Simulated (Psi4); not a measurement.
# SbH3 (stibine): levels of theory compared

We compute a comparison of 3 runs (HF/STO-3G, HF/def2-SVPD, r2SCAN/def2-SVP) of SbH3 (stibine). 

Program for the calculation: Psi4 1.11.

4 further runs of the same task are left out: 4 set aside as unsound or not needed.

### 1 The system as given

SbH3 has 4 atoms, charge 0, and is taken as a singlet. As SMILES, `[SbH3]`. The coordinates come from a PBE0-D4/def2-TZVP (4 decimals) relaxation.

Bond lengths: Sb1–H2 1.707 Å, Sb1–H3 1.707 Å, Sb1–H4 1.707 Å. Angles: H2–Sb1–H3 91.4°, H2–Sb1–H4 91.4°, H3–Sb1–H4 91.4°.

### 2 A single-point energy at HF/STO-3G (ddPCM acetonitrile) (run 1)

The input, h3sb.sdf:

```

     RDKit          3D

  4  3  0  0  0  0  0  0  0  0999 V2000
    0.4563   -0.3098   -0.4645 Sb  0  0  0  0  0  3  0  0  0  0  0  0
    0.8439    0.0722    1.1539 H   0  0  0  0  0  0  0  0  0  0  0  0
   -1.0391   -0.9844    0.0089 H   0  0  0  0  0  0  0  0  0  0  0  0
   -0.2610    1.2219   -0.6983 H   0  0  0  0  0  0  0  0  0  0  0  0
  2  1  1  0
  3  1  1  0
  4  1  1  0
M  END
$$$$
```

The input, run_ase.py:

```python
import numpy as np
from ase.calculators.psi4 import Psi4
from ase.io import read

mol = read('h3sb.sdf')
calc = Psi4(atoms=mol, method='scf', basis='STO-3G', memory='1600MB', num_threads=1, charge=0, multiplicity=1, label='psi4-calc')
calc.psi4.set_options({'scf_type': 'direct', 'ddx': True, 'ddx_model': 'pcm', 'ddx_solvent': 'acetonitrile', 'ddx_radii_set': 'uff'})
mol.calc = calc

print(f'energy: {mol.get_potential_energy():.6f} eV')
```

Run with:

```bash
$ python run_ase.py
```

psi4-calc.dat:

```text
[...]
  Running in c1 symmetry.
[...]
  Nuclear repulsion =   48.067919363516296
[...]
  Multiplicity = 1
[...]
  Nalpha       = 27
  Nbeta        = 27
[...]
    Number of basis functions: 30
[...]
   @DF-RHF iter   1: -6335.46392363730774   -2.36692e+00   1.20164e-02 ADIIS/DIIS
[...]
   @RHF iter  10: -6253.07981927964920   -8.06995e-09   3.82007e-07 DIIS
[...]
  @RHF Final Energy: -6253.07981927964920
   => Energetics <=
    Nuclear Repulsion Energy =             48.0679193635162960
    One-Electron Energy =               -8731.0447644610612770
    Two-Electron Energy =                2429.8986229112515502
    DD Solvation Energy =                 -0.0015970933561722
    Total Energy =                      -6253.0798192796492003
[...]
 Multipole Moments:
 ------------------------------------------------------------------------------------
     Multipole            Electronic (a.u.)      Nuclear  (a.u.)        Total (a.u.)
 ------------------------------------------------------------------------------------
 L = 1.  Multiply by 2.5417464519 to convert [e a0] to [Debye]
 Dipole X            :          1.7627133           -1.9343408           -0.1716274
 Dipole Y            :         -1.1968139            1.3132659            0.1164520
 Dipole Z            :         -1.7945692            1.9692100            0.1746408
 Magnitude           :                                                    0.2711392
[...]
```

Standard output:

```text
energy: -170154.968804 eV
```

Wall time 3.3 s (1 thread of Intel Xeon Platinum 8488C (Sapphire Rapids), shared host); peak memory 0.21 GiB.

### 3 A single-point energy at HF/def2-SVPD (core potential) (run 2)

The input, calc.inp:

```
memory 1600 MB

molecule {
  0 1
  Sb     0.86228203    -0.58543715    -0.87777778
  H      1.59473988     0.13643823     2.18055498
  H     -1.96361442    -1.86024640     0.01681856
  H     -0.49321852     2.30905635    -1.31959575
  units bohr
  symmetry c1
  no_reorient
  no_com
}

set globals {
  basis         def2-SVPD
  puream        true
  e_convergence 1e-09
  d_convergence 1e-08
  scf_type      pk
}

e_tot, wfn = energy("scf", return_wfn=True)
oeprop(wfn, "LOWDIN_CHARGES", "MULLIKEN_CHARGES", "MAYER_INDICES")
```

Run with:

```bash
$ psi4 -n 1 calc.inp calc.out
```

calc.out:

```text
[...]
    !!!  WARNING: ECP capability is in beta. Please check occupations closely.  !!!
[...]
  Running in c1 symmetry.
[...]
  Nuclear repulsion =   22.034308898789828
[...]
  Multiplicity = 1
[...]
  Nalpha       = 13
  Nbeta        = 13
[...]
    Number of basis functions: 56
[...]
   @RHF iter   1:  -240.88453539706390   -1.79536e+00   6.81684e-03 ADIIS/DIIS
[...]
   @RHF iter  10:  -240.96935101521746   -2.75691e-12   3.54191e-09 DIIS
[...]
    Orbital Energies [Eh]
    ---------------------
    Doubly Occupied:
       1A     -6.523523     2A     -4.593851     3A     -4.593851
       4A     -4.588158     5A     -1.625416     6A     -1.625416
       7A     -1.618938     8A     -1.618937     9A     -1.614750
      10A     -0.751344    11A     -0.461503    12A     -0.461493
      13A     -0.357948
[...]
  @RHF Final Energy:  -240.96935101521746
   => Energetics <=
    Nuclear Repulsion Energy =             22.0343088987898277
    One-Electron Energy =                -465.1370613369962825
    Two-Electron Energy =                 202.1334014229889817
    Total Energy =                       -240.9693510152174554
[...]
 Multipole Moments:
 ------------------------------------------------------------------------------------
     Multipole            Electronic (a.u.)      Nuclear  (a.u.)        Total (a.u.)
 ------------------------------------------------------------------------------------
 L = 1.  Multiply by 2.5417464519 to convert [e a0] to [Debye]
 Dipole X            :        -18.9053690           18.9703936            0.0650247
 Dipole Y            :         12.8356932          -12.8798063           -0.0441130
 Dipole Z            :         19.2448954          -19.3111111           -0.0662157
 Magnitude           :                                                    0.1027555
[...]
```

Run time: 2.4 s. Hardware: 1 thread of Intel Xeon Platinum 8488C (Sapphire Rapids), shared host; peak memory 0.2 GiB.

### 4 Energy and forces at r2SCAN/def2-SVP (core potential) (run 3)

The input, job.py:

```python
import psi4

psi4.set_memory('1600 MB')
psi4.set_num_threads(1)
psi4.core.set_output_file('psi4.out', False)

mol = psi4.geometry("""
Sb     0.456300    -0.309800    -0.464500
H      0.843900     0.072200     1.153900
H     -1.039100    -0.984400     0.008900
H     -0.261000     1.221900    -0.698300
symmetry c1
""")

psi4.set_options({
    'basis': 'def2-SVP',
    'reference': 'rks',
    'puream': True,
    'e_convergence': 1e-09,
    'd_convergence': 1e-08,
    'scf_type': 'pk',
    'dft_radial_points': 99,
    'dft_spherical_points': 590,
})

result, w = psi4.gradient("R2SCAN", molecule=mol, return_wfn=True)
psi4.oeprop(w, "MULLIKEN_CHARGES", "LOWDIN_CHARGES", "MAYER_INDICES", title="R2SCAN")
print('gradient / Eh bohr^-1')
print(result.np.round(6))
print(f'energy = {w.energy():.10f} Eh')
```

Run with:

```bash
$ python job.py
```

psi4.out:

```text
[...]
    !!!  WARNING: ECP capability is in beta. Please check occupations closely.  !!!
[...]
  Running in c1 symmetry.
[...]
  Nuclear repulsion =   22.034308890304267
[...]
  Multiplicity = 1
[...]
  Nalpha       = 13
  Nbeta        = 13
[...]
    Number of basis functions: 41
[...]
   @RKS iter   1:  -242.01967600506293   -1.70380e+00   9.15936e-03 DIIS/ADIIS
[...]
   @RKS iter  10:  -242.10814898515514    1.42109e-13   9.96029e-10 DIIS
[...]
    Orbital Energies [Eh]
    ---------------------
    Doubly Occupied:
       1A     -5.651760     2A     -3.878496     3A     -3.878496
       4A     -3.872800     5A     -1.240711     6A     -1.240711
       7A     -1.235952     8A     -1.235952     9A     -1.232886
      10A     -0.549454    11A     -0.318620    12A     -0.318612
      13A     -0.245448
[...]
  @RKS Final Energy:  -242.10814898515514
   => Energetics <=
    Nuclear Repulsion Energy =             22.0343088903042670
    One-Electron Energy =                -465.5664883736641286
    Two-Electron Energy =                 221.9627652083539147
    DFT Exchange-Correlation Energy =     -20.5387347101491713
    Empirical Dispersion Energy =           0.0000000000000000
    VV10 Nonlocal Energy =                  0.0000000000000000
    Total Energy =                       -242.1081489851551396
[...]
  -Total Gradient:
     Atom            X                  Y                   Z
    ------   -----------------  -----------------  -----------------
       1       -0.003835754440     0.002613336654     0.003900589659
       2        0.000055915662    -0.000790909458    -0.002400290635
       3        0.002246778638     0.000437955633    -0.001066126761
       4        0.001346381974    -0.002134894814    -0.000246673033
[...]
```

Standard output:

```text
gradient / Eh bohr^-1
[[-3.836e-03  2.613e-03  3.901e-03]
 [ 5.600e-05 -7.910e-04 -2.400e-03]
 [ 2.247e-03  4.380e-04 -1.066e-03]
 [ 1.346e-03 -2.135e-03 -2.470e-04]]
energy = -242.1081489852 Eh
```

Wall time 11 s (1 thread of Intel Xeon Platinum 8488C (Sapphire Rapids), shared host); peak memory 0.87 GiB.

### 5 Overview of the runs

```
run                             level  radii  integrals   energy (Eh)  dipole moment (D)  HOMO energy (eV)  LUMO energy (eV)  wall time
  1    HF/STO-3G (ddPCM acetonitrile)    UFF     direct  -6253.079819               0.69             -6.75              9.56      3.3 s
  2     HF/def2-SVPD (core potential)      –         pk   -240.969351               0.26             -9.74              2.17      2.4 s
  3  r2SCAN/def2-SVP (core potential)      –         pk   -242.108149               0.12             -6.68             -0.50       11 s
```

### 6 Outcome

```
                       quantity          value
            run 3: total energy  -242.10815 Eh
           run 3: dipole moment         0.12 D
             run 3: HOMO energy       -6.68 eV
             run 3: LUMO energy       -0.50 eV
           run 3: HOMO–LUMO gap        6.18 eV
run 3: largest force on an atom     0.312 eV/Å
```

What this shows: The dipole moment (its size) runs from 0.12 D (r2SCAN/def2-SVP) to 0.69 D (HF/STO-3G). The two ends differ in method and basis and solvent and core potential. The two dipoles point in opposite directions. The HOMO–LUMO gap runs from 6.18 eV (r2SCAN/def2-SVP) to 16.31 eV (HF/STO-3G). Some runs of one species differ in core potentials or relativity; totals across that change don't compare. In run 1 the basis is minimal, so the values are rough. In run 1 relativity is left out where basis or elements ask for it. All runs together took 16 s, the longest 11 s.
